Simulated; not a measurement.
# Rb3S2: which structure is lowest, part 4 of 4

Aim: relax 2 candidate structures of Rb3S2 by the same steps and rank them by energy.

DFT PBE, scalar-relativistic, plane waves, PAW.

### Step 8. Full relaxation (candidate B)

File input.yaml:

```yaml
crystal:
  lattice:
    - [2.7408542492, 1.5824329386, 6.5690401311]
    - [-2.7408542492, 1.5824329386, 6.5690401311]
    - [0.0, -3.1648658772, 6.5690401311]
  atoms:
    - { symbol: Rb, position: [0.0, 0.0, 0.0] }
    - { symbol: Rb, position: [0.2192013773, 0.2192013773, 0.2192013773] }
    - { symbol: Rb, position: [0.7807986227, 0.7807986227, 0.7807986227] }
    - { symbol: S, position: [0.4203990774, 0.4203990774, 0.4203990774] }
    - { symbol: S, position: [0.5796009226, 0.5796009226, 0.5796009226] }
basis:
  ecutwfc: 420
kpoints:
  mp_grid: { grid: [12, 12, 12] }
hamiltonian:
  xc: pbe
scf:
  occupations: { method: gaussian, width: 0.1 }
output:
  forces: true
  stress: true
  eigenvalues: true
relax:
  adjacent_minimum: "off"
  f_tol: 0.01
  max_steps: 80
  cell: { stress_tol: 0.05 }
```

The run is started by

```bash
> dft run input.yaml --threads 1 --pin off --max-ram 2560MiB --backend cpu --events-out ev --progress --plain --runs-dir out
```

What it wrote:

```text
Warning: RAYON_NUM_THREADS=1 ignored (pool sized by the plan → 1); use --threads N
Engine: dft, x86_64-unknown-linux-gnu
Pseudopotentials: kind: paw
Pseudopotential: Rb, paw, valence charge 9, recommended cutoff 420 eV (normal), Rb.paw
Pseudopotential: S, paw, valence charge 6, recommended cutoff 420 eV (normal), S.paw
Functional definition: PBE
  parameter kappa = 0.804
  parameter beta = 0.06672455060314922
  exchange = pbe_x(kappa = kappa, mu = beta*pi^2/3)
  correlation = pbe_c(beta = beta)
Crystal: 5 atoms, lattice volume = 170.948 Å³
Basis set: ecut = 420 eV, 3303 PW (Γ), exchange–correlation on 100×100×100 points (8 copies of the dense FFT grid, shifted against one another)
Bands: 25, of which v1, the nominal top of the filled ones, is band 20 counted from 1 (19 counted from 0)
Symmetry: 12 space group operations
Space group: R-3m (ITA 166), of the structure as read, at distance tolerance 5.5e-5 Å
k-points: 189 of 1728
Non-local potential: Rb, projectors of the file, l = 0: 3, l = 1: 2, l = 2: 2
Non-local potential: S, projectors of the file, l = 0: 2, l = 1: 2, l = 2: 2
PAW form: soft (Blöchl's): semilocal exchange-correlation on the pseudo side does not see the compensation charge
PAW one-centre angular grid: Rb, 110 points (default); XC on 64 Gauss nodes
PAW one-centre angular grid: S, 110 points (default); XC on 64 Gauss nodes
Initial density: superposition of atomic densities (neutral atoms: chi_scale 0, normalization atom), corrected by the library's trained network
Initial wavefunctions: pseudopotential atomic-orbital guess
Functional: x = pbe(κ = 0.804, μ = 0.2195149727645171), c = pbe(β = 0.06672455060314922)
SCF iter   1: F=—  HF=-11609.873198 eV  |F-HF|=—  |Δ(HF+E_count)|=         —  Δρ=1.70e-3  dr2=4.25e-3  ethr=1.77e-3  ⟨swp⟩=8.9  Hψ=24563  notcnv=0
preconditioner: auto → Kerker (q_TF=auto, 2.133 Å⁻¹)  [metal: Δε(μ)=0.014 eV  Ē_g=11.640 eV  σ=0.100 eV  W_gap=0.08  n_scr=28 (ndim 8)  ℏωp=16.3 eV  f_vac=0.005  D(μ)=4.85/eV (n_scr^D=28)]
SCF iter   2: F=—  HF=-11609.873260 eV  |F-HF|=—  |Δ(HF+E_count)|=   6.18e-5  Δρ=9.49e-4  dr2=1.61e-3  ethr=1.09e-5  ⟨swp⟩=3.0  Hψ=9661  notcnv=0
SCF iter   3: F=—  HF=-11609.872894 eV  |F-HF|=—  |Δ(HF+E_count)|=   3.65e-4  Δρ=1.98e-4  dr2=8.33e-5  ethr=4.13e-6  ⟨swp⟩=2.0  Hψ=7430  notcnv=0
SCF iter   4: F=—  HF=-11609.872982 eV  |F-HF|=—  |Δ(HF+E_count)|=   8.74e-5  Δρ=9.59e-5  dr2=2.35e-5  ethr=2.14e-7  ⟨swp⟩=2.0  Hψ=7582  notcnv=0
SCF iter   5: F=—  HF=-11609.872982 eV  |F-HF|=—  |Δ(HF+E_count)|=   5.42e-7  Δρ=2.70e-5  dr2=1.63e-6  ethr=6.04e-8  ⟨swp⟩=3.0  Hψ=7882  notcnv=0
SCF iter   6: F=—  HF=-11609.872983 eV  |F-HF|=—  |Δ(HF+E_count)|=   3.68e-7  Δρ=8.60e-6  dr2=2.40e-7  ethr=4.17e-9  ⟨swp⟩=2.0  Hψ=5608  notcnv=0
SCF iter   7: F=-11609.872983 eV  HF=-11609.872983 eV  |F-HF|=4.83e-9  |Δ(HF+E_count)|=   1.38e-7  Δρ=3.51e-6  dr2=4.12e-8  ethr=2.56e-10  ⟨swp⟩=10.1  Hψ=23960  notcnv=0
SCF 1 converged in 7 iterations: F = -11609.872983 eV  dr2 = 4.12e-8
relax step   1: F+E_penalty+E_count = -11609.87298284 eV  Δ(F+E_penalty+E_count) = +0.000e0 eV  max|allowed force component| = 9.595e-3 eV/Å  Δτ_max = 0.0000 Å  P = +0.140 GPa  Ω = 170.948 Å³  (7 SCF iters, dr2 threshold 1.00e-7 eV, accepted)
Crystal: 5 atoms, lattice volume = 171.599 Å³
Basis set: ecut = 420 eV, 3315 PW (Γ), exchange–correlation on 100×100×100 points (8 copies of the dense FFT grid, shifted against one another)
Initial density: handed on by an earlier stage of this run
Initial wavefunctions: those handed on with the density
iter 1 solved again at ethr=1.04e-7 eV; its pass at ethr=3.10e-3 eV (dr2=4.05e-5 eV) is discarded
SCF iter   1: F=—  HF=-11609.873495 eV  |F-HF|=—  |Δ(HF+E_count)|=         —  Δρ=9.38e-5  dr2=2.36e-5  ethr=1.04e-7  ⟨swp⟩=3.0  Hψ=29296  notcnv=0
preconditioner: auto → Kerker (q_TF=auto, 2.131 Å⁻¹)  [metal: Δε(μ)=0.014 eV  Ē_g=11.639 eV  σ=0.100 eV  W_gap=0.08  n_scr=28 (ndim 8)  ℏωp=16.3 eV  f_vac=0.004  D(μ)=4.84/eV (n_scr^D=28)]
SCF iter   2: F=—  HF=-11609.873507 eV  |F-HF|=—  |Δ(HF+E_count)|=   1.26e-5  Δρ=5.56e-5  dr2=9.28e-6  ethr=6.05e-8  ⟨swp⟩=1.0  Hψ=4725  notcnv=0
SCF iter   3: F=—  HF=-11609.873506 eV  |F-HF|=—  |Δ(HF+E_count)|=   1.62e-6  Δρ=1.33e-5  dr2=5.86e-7  ethr=2.38e-8  ⟨swp⟩=2.9  Hψ=8143  notcnv=0
SCF iter   4: F=-11609.873506 eV  HF=-11609.873506 eV  |F-HF|=2.40e-8  |Δ(HF+E_count)|=   2.12e-7  Δρ=4.68e-6  dr2=6.36e-8  ethr=2.21e-10  ⟨swp⟩=4.1  Hψ=22854  notcnv=0
SCF 2 converged in 4 iterations: F = -11609.873506 eV  dr2 = 6.36e-8
relax step   2: F+E_penalty+E_count = -11609.87350602 eV  Δ(F+E_penalty+E_count) = -5.232e-4 eV  max|allowed force component| = 4.539e-3 eV/Å  Δτ_max = 0.0023 Å  P = +0.052 GPa  Ω = 171.599 Å³  energy of the carried Pulay correction = -3.321e-6 eV  (4 SCF iters, dr2 threshold 8.63e-8 eV, accepted)
Crystal: 5 atoms, lattice volume = 172.035 Å³
iter 1 solved again at ethr=3.07e-8 eV; its pass at ethr=3.10e-3 eV (dr2=1.20e-5 eV) is discarded
SCF iter   1: F=—  HF=-11609.873503 eV  |F-HF|=—  |Δ(HF+E_count)|=         —  Δρ=7.95e-5  dr2=8.12e-6  ethr=3.07e-8  ⟨swp⟩=3.9  Hψ=29243  notcnv=0
preconditioner: auto → Kerker (q_TF=auto, 2.130 Å⁻¹)  [metal: Δε(μ)=0.014 eV  Ē_g=11.635 eV  σ=0.100 eV  W_gap=0.08  n_scr=28 (ndim 8)  ℏωp=16.3 eV  f_vac=0.004  D(μ)=4.85/eV (n_scr^D=28)]
SCF iter   2: F=—  HF=-11609.873599 eV  |F-HF|=—  |Δ(HF+E_count)|=   9.57e-5  Δρ=4.58e-5  dr2=3.04e-6  ethr=2.08e-8  ⟨swp⟩=1.0  Hψ=4725  notcnv=0
SCF iter   3: F=—  HF=-11609.873599 eV  |F-HF|=—  |Δ(HF+E_count)|=   9.30e-8  Δρ=7.33e-6  dr2=2.44e-7  ethr=7.79e-9  ⟨swp⟩=2.3  Hψ=5950  notcnv=0
SCF iter   4: F=—  HF=-11609.873599 eV  |F-HF|=—  |Δ(HF+E_count)|=   2.69e-8  Δρ=3.57e-6  dr2=5.49e-8  ethr=6.25e-10  ⟨swp⟩=2.0  Hψ=5757  notcnv=0
SCF iter   5: F=-11609.873599 eV  HF=-11609.873599 eV  |F-HF|=2.24e-9  |Δ(HF+E_count)|=  4.04e-10  Δρ=1.00e-6  dr2=5.61e-9  ethr=2.55e-11  ⟨swp⟩=3.0  Hψ=19431  notcnv=0
SCF 3 converged in 5 iterations: F = -11609.873599 eV  dr2 = 5.61e-9
relax step   3: F+E_penalty+E_count = -11609.87359865 eV  Δ(F+E_penalty+E_count) = -9.263e-5 eV  max|allowed force component| = 1.958e-3 eV/Å  Δτ_max = 0.0022 Å  P = +0.005 GPa  Ω = 172.035 Å³  energy of the carried Pulay correction = -5.404e-6 eV  (5 SCF iters, dr2 threshold 9.95e-9 eV, accepted)
Initial wavefunctions: pseudopotential atomic-orbital guess (no wavefunctions were taken with the density)
iter 1 solved again at ethr=7.52e-8 eV; its pass at ethr=3.10e-3 eV (dr2=2.93e-5 eV) is discarded
SCF iter   1: F=—  HF=-11609.873508 eV  |F-HF|=—  |Δ(HF+E_count)|=         —  Δρ=2.17e-6  dr2=6.43e-9  ethr=7.52e-8  ⟨swp⟩=4.4  Hψ=41304  notcnv=0
eigensolver tolerance schedule: the retry pair's looser diagonalisation over-reported the residual by 4561.13 of it (diagonalisation noise at 0.12 of the residual, at the tolerance the schedule requests for it); recorded, not acted on — ethr = c·dr2/N_el stays at c = 1.0e-1
preconditioner: auto → Kerker (q_TF=auto, 2.130 Å⁻¹)  [metal: Δε(μ)=0.014 eV  Ē_g=11.635 eV  σ=0.100 eV  W_gap=0.08  n_scr=28 (ndim 8)  ℏωp=16.3 eV  f_vac=0.004  D(μ)=4.84/eV (n_scr^D=28)]
SCF iter   2: F=—  HF=-11609.873604 eV  |F-HF|=—  |Δ(HF+E_count)|=   9.60e-5  Δρ=1.21e-6  dr2=3.69e-9  ethr=1.65e-11  ⟨swp⟩=2.7  Hψ=10133  notcnv=0
SCF iter   3: F=—  HF=-11609.873604 eV  |F-HF|=—  |Δ(HF+E_count)|=   3.79e-8  Δρ=4.44e-7  dr2=1.13e-9  ethr=9.46e-12  ⟨swp⟩=2.3  Hψ=6231  notcnv=0
SCF iter   4: F=—  HF=-11609.873604 eV  |F-HF|=—  |Δ(HF+E_count)|=   2.04e-9  Δρ=3.59e-7  dr2=1.46e-10  ethr=2.90e-12  ⟨swp⟩=2.9  Hψ=7872  notcnv=0
SCF iter   5: F=-11609.873604 eV  HF=-11609.873604 eV  |F-HF|=3.64e-12  |Δ(HF+E_count)|=   1.81e-9  Δρ=6.42e-8  dr2=8.16e-12  ethr=1.00e-12  ⟨swp⟩=6.7  Hψ=20923  notcnv=0
SCF 4 converged in 5 iterations: F = -11609.873604 eV  dr2 = 8.16e-12
relax step   4: F+E_penalty+E_count = -11609.87360394 eV  Δ(F+E_penalty+E_count) = -5.287e-6 eV  max|allowed force component| = 1.950e-3 eV/Å  Δτ_max = 0.0000 Å  P = +0.005 GPa  Ω = 172.035 Å³  stress off target by 1.32e-2 GPa  SCF on the basis re-selected at this cell (its energy is not comparable with the rows above)  (5 SCF iters)
basis re-selected at this cell: Δ(F+E_penalty+E_count) = -5.287e-6 eV, ΔP = +0.000 GPa vs the last step (what re-selecting the basis moved, of the pressure what is left beyond the Pulay correction that the steps carried, after the strain that the cell walked since its last selection, with what the two solves' SCF thresholds leave and, on support functions, any second-order correction that the steps lacked; it is no measure of the basis error at this ecutwfc). This SCF's stress stands 1.32e-2 GPa from its target on what of the cell is left free (relax.cell.stress_tol is 5.00e-2 GPa) and its largest allowed force component is 1.95e-3 eV/Å (relax.f_tol is 1.00e-2 eV/Å): within both
SCF converged after 5 iterations
Free energy (F): -11609.873604 eV
Harris-Foulkes:  -11609.873604 eV  (|F-HF|=3.64e-12)
Internal energy: -11609.849385 eV  (E = F + TS)
E sigma→0 (E₀):  -11609.861494 eV
Entropy (-TS):   -0.024219 eV (-4.844 meV/atom)
Fermi energy:    4.476936 eV
--- Per-component energies (eV) ---
  E_band       = -243.802993
  E_kinetic    = 790.668525
  E_local      = -1820.979014  (includes V_loc(G=0)·N_el)
  E_nonlocal   = 576.321869
  E_hartree    = 458.643136
  E_xc         = -586.783346
  E_vxc        = -586.575931  (∫ρ·V_xc dr)
  E_paw        = -9054.325202  (= ΣΔE_a)
  E_vpaw       = -120.524744  (= ΣTr[D̂ρ^β])
  E_aug_tail   = 0.000001  (compensation charges beyond the density's cutoff)
  E_ewald      = -1973.395354
  E_smearing   = -0.024219  (= −TS)
  E_closure    = -0.000000  (closes the sum)
  Σ components = -11609.873604   (vs F -11609.873604, Δ=0.00e0)
--- Forces (eV/Å), atoms counted from 1 ---
  atom   1  Rb     0.00000000     0.00000000    -0.00000000
  atom   2  Rb    -0.00000000     0.00000000     0.00086893
  atom   3  Rb     0.00000000    -0.00000000    -0.00086893
  atom   4  S     -0.00000000     0.00000000     0.00194989
  atom   5  S      0.00000000    -0.00000000    -0.00194989
  max |Σ_I F_I| component: 4.34e-19 eV/Å
--- Stress (GPa, compression-positive) ---
        0.000678       0.000000       0.000000
        0.000000       0.000678      -0.000000
        0.000000       0.000000       0.013233
  P = ⅓ Tr σ = 0.0049 GPa (0.049 kbar)
--- Band table (eV; the first three rows and the last of 189) ---
  k-point 0: bands = ["-22.6131", "-22.4614", "-22.3982", "-7.0371", "-6.8085", "-6.7160", "-6.7160", "-6.6865", "-6.6865", "-6.5079", "-6.4234", "-6.3859", "-6.3859", "-5.8338", "2.2490", "3.1758", "3.1758", "3.3243", "3.3243", "4.8444", "6.2331", "8.8816", "9.2391", "9.2391", "9.5310"]
  k-point 1: bands = ["-22.6122", "-22.4610", "-22.3992", "-7.0535", "-6.8473", "-6.7229", "-6.7020", "-6.6879", "-6.6814", "-6.6159", "-6.4273", "-6.3801", "-6.2377", "-5.8268", "2.2583", "3.1168", "3.1814", "3.3432", "3.3472", "4.8277", "6.3817", "8.8332", "9.1694", "9.2703", "9.4805"]
  k-point 2: bands = ["-22.6100", "-22.4596", "-22.4022", "-7.0999", "-6.9316", "-6.7949", "-6.7379", "-6.6948", "-6.6666", "-6.5774", "-6.4350", "-6.3648", "-6.0699", "-5.7970", "2.2856", "2.9841", "3.2003", "3.3870", "3.4069", "4.7827", "6.7694", "8.7319", "9.0669", "9.2696", "9.3617"]
  k-point 188: bands = ["-22.6060", "-22.4739", "-22.3929", "-6.9838", "-6.8066", "-6.8066", "-6.7429", "-6.7387", "-6.5406", "-6.5406", "-6.4405", "-6.4405", "-6.2941", "-5.8550", "2.6806", "2.9374", "2.9374", "3.6624", "3.6624", "3.8643", "7.4596", "7.6040", "8.3198", "8.3198", "9.4131"]
--- Relaxed structure (3 steps of the walk, 3 accepted, 1 SCFs on fresh bases) ---
  F+E_penalty+E_count = -11609.87360394 eV   max|allowed force component| = 1.950e-3 eV/Å   (the final SCF, on the basis selected at the relaxed cell)
  cell:  # Å, volume = 172.0350 Å³
    - [2.748573170964139, 1.5868894601435288, 6.573726679981131]
    - [-2.748573170964139, 1.5868894601435288, 6.573726679981131]
    - [2.9724627125628326e-18, -3.1737789202870577, 6.573726679981131]
  atoms:
    - { symbol: Rb, position: [-1.1003151661407625e-21, -1.1003151661407795e-21, -1.100315166140775e-21] }
    - { symbol: Rb, position: [0.21906707568605943, 0.21906707568605943, 0.21906707568605943] }
    - { symbol: Rb, position: [0.7809329243139407, 0.7809329243139407, 0.7809329243139407] }
    - { symbol: S, position: [0.420557447353786, 0.420557447353786, 0.420557447353786] }
    - { symbol: S, position: [0.579442552646214, 0.579442552646214, 0.579442552646214] }
```

Wall time 79 s (1 thread of Intel Xeon 6975P-C (Granite Rapids), shared host); peak memory 0.93 GiB.

Relaxation path:

| step | E - E(step 1) (eV/cell) | largest force component (eV/Å) | pressure (GPa) | volume (Å³) |
| --- | --- | --- | --- | --- |
| 1 | 0.0000 | 0.0096 | 0.14 | 170.95 |
| 2 | -0.0005 | 0.0045 | 0.05 | 171.60 |
| 3 | -0.0006 | 0.0020 | 0.00 | 172.04 |
| 4 | -0.0006 | 0.0019 | 0.00 | 172.04 |

Step 1 is the start. Step 4 repeats the geometry before it on a plane-wave basis chosen anew for that cell, so its energy need not be comparable with the rows above.

Lengths and angles in the start's conventional setting:

|  | before | after | change |
| --- | --- | --- | --- |
| a (Å) | 5.482 | 5.497 | +0.3 % |
| b (Å) | 5.482 | 5.497 | +0.3 % |
| c (Å) | 19.707 | 19.721 | +0.1 % |
| volume (Å³/atom) | 34.19 | 34.41 | +0.6 % |
| shortest distance (Å) | 3.137 | 3.133 | -0.1 % |
| space group (0.01 Å) | R-3m | R-3m | same |

Forces and stress were held to the start's 12 operations: a distortion of lower symmetry was not tested.

### Step 9. What came out

This closing draws on all 4 parts.

Formation energies count from the elements, computed with the same settings in runs not shown here.

| candidate | start | space group at the end | atoms | volume (Å³/atom) | energy above the lowest (meV/atom) | gap on the mesh (eV) | formation energy (eV/atom) |
| --- | --- | --- | --- | --- | --- | --- | --- |
| B | anti-tetradymite type (R-3m, No. 166) | R-3m | 5 | 34.41 | 0.0 | 0.00 | -0.739 |
| A | Ni3S2 type (R32, No. 155) | R32 | 5 | 45.46 | 18.2 | 0.00 | -0.721 |

In words: The lowest is B, in R-3m; A follows 18 meV/atom higher. Other structures, not tried here, may lie lower. With -0.74 eV/atom the lowest lies under the elements, which doesn't yet make it stable against other compounds of them. The final runs have no spin polarisation, so no magnetic state was tried and one may lie lower.
